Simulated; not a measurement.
A first try at a rigid torsion scan of CH5FGeO, SMILES O[CH2][GeH2][F], using the DFT code, driven from Python.

The script, `torsion_ch5fgeo.py`:
```python
# -*- coding: utf-8 -*-
"""Rigid torsion scan of CH5FGeO."""

import dft as az
from ase import Atoms

atoms = Atoms(["O", "C", "Ge", "F", "H", "H", "H", "H", "H"], positions=[
    [-0.1136, 1.6183, 0.5557],
    [0.6473, 0.5792, 0.185],
    [-0.474, -1.0014, -0.1318],
    [0.6701, -2.3446, -0.544],
    [-0.6411, 1.9284, -0.2981],
    [1.2349, 0.8336, -0.7324],
    [1.3868, 0.3749, 1.0169],
    [-1.1923, -1.3221, 1.1661],
    [-1.4296, -0.7126, -1.2346],
])

# start the scan from a relaxed geometry
first = az.Crystal.molecule_from_ase(atoms).calculation()
first = first.basis(gaussian="def2-SVP")
first = first.functional("R2SCAN0")
first = first.charge(1)
first = first.relax(force_tolerance=0.02, max_steps=30)
atoms.positions = first.run(threads=1).report["positions_ang"]

start = atoms.get_dihedral(2, 1, 0, 4)
energies = {}
for turn in range(0, 360, 40):
    turned = atoms.copy()
    turned.set_dihedral(2, 1, 0, 4, start + turn, indices=[0, 4])
    calculation = (
        az.Crystal.molecule_from_ase(turned).calculation()
        .basis(gaussian="def2-SVP")
        .functional("R2SCAN0")
        .charge(1)
    )
    energies[round((start + turn) % 360)] = calculation.run(threads=1).report["free_energy_ev"]
floor = min(energies.values())
print("dihedral Ge2-C1-O0-H4 (deg)   E - E(min) (kcal/mol)")
for angle, e in sorted(energies.items()):
    print(f"{angle:8d} {23.060548 * (e - floor):14.3f}  " + "#" * int(30 * (e - floor) / max(max(energies.values()) - floor, 1e-9)))
```

```console
$ python torsion_ch5fgeo.py
dihedral Ge2-C1-O0-H4 (deg)   E - E(min) (kcal/mol)
      21         17.310  #########################
      61          4.921  #######
     101          2.493  ###
     141          9.854  ##############
     181         14.755  #####################
     221          5.192  #######
     261          0.000
     301          6.230  #########
     341         20.239  ##############################
```

The script ran to its end, but the result can't be trusted. Why?

The fault: the net charge is wrong for this system. The change:

```diff
--- before
+++ after
@@ -22,4 +22,3 @@
 first = first.functional("R2SCAN0")
-first = first.charge(1)
-first = first.relax(force_tolerance=0.02, max_steps=30)
+first = first.relax(force_tolerance=0.02, max_steps=80)
 atoms.positions = first.run(threads=1).report["positions_ang"]
@@ -35,3 +34,2 @@
         .functional("R2SCAN0")
-        .charge(1)
     )
```

The mended script runs so:

Output of `python torsion_ch5fgeo.py`:
```text
dihedral Ge2-C1-O0-H4 (deg)   E - E(min) (kcal/mol)
       6          4.949  ##############################
      46          3.059  ##################
      86          1.785  ##########
     126          1.702  ##########
     166          0.989  #####
     206          1.260  #######
     246          1.045  ######
     286          0.000
     326          2.087  ############
```

The scan is rigid and the energies are electronic, in a modest basis. With rigid groups the curve can differ much from the relaxed path, the start wasn't checked as a minimum of this torsion, and equivalent turns needn't return to the same energy. Timing: 42 s on 1 thread of AMD EPYC 9R45 96-Core Processor (Zen 5), with other jobs on the host, peak memory 0.32 GiB.

(A comment or docstring line of the script was reworded after the run, the code is as it ran; lines on the test bed's own set-up are left out of the output.)
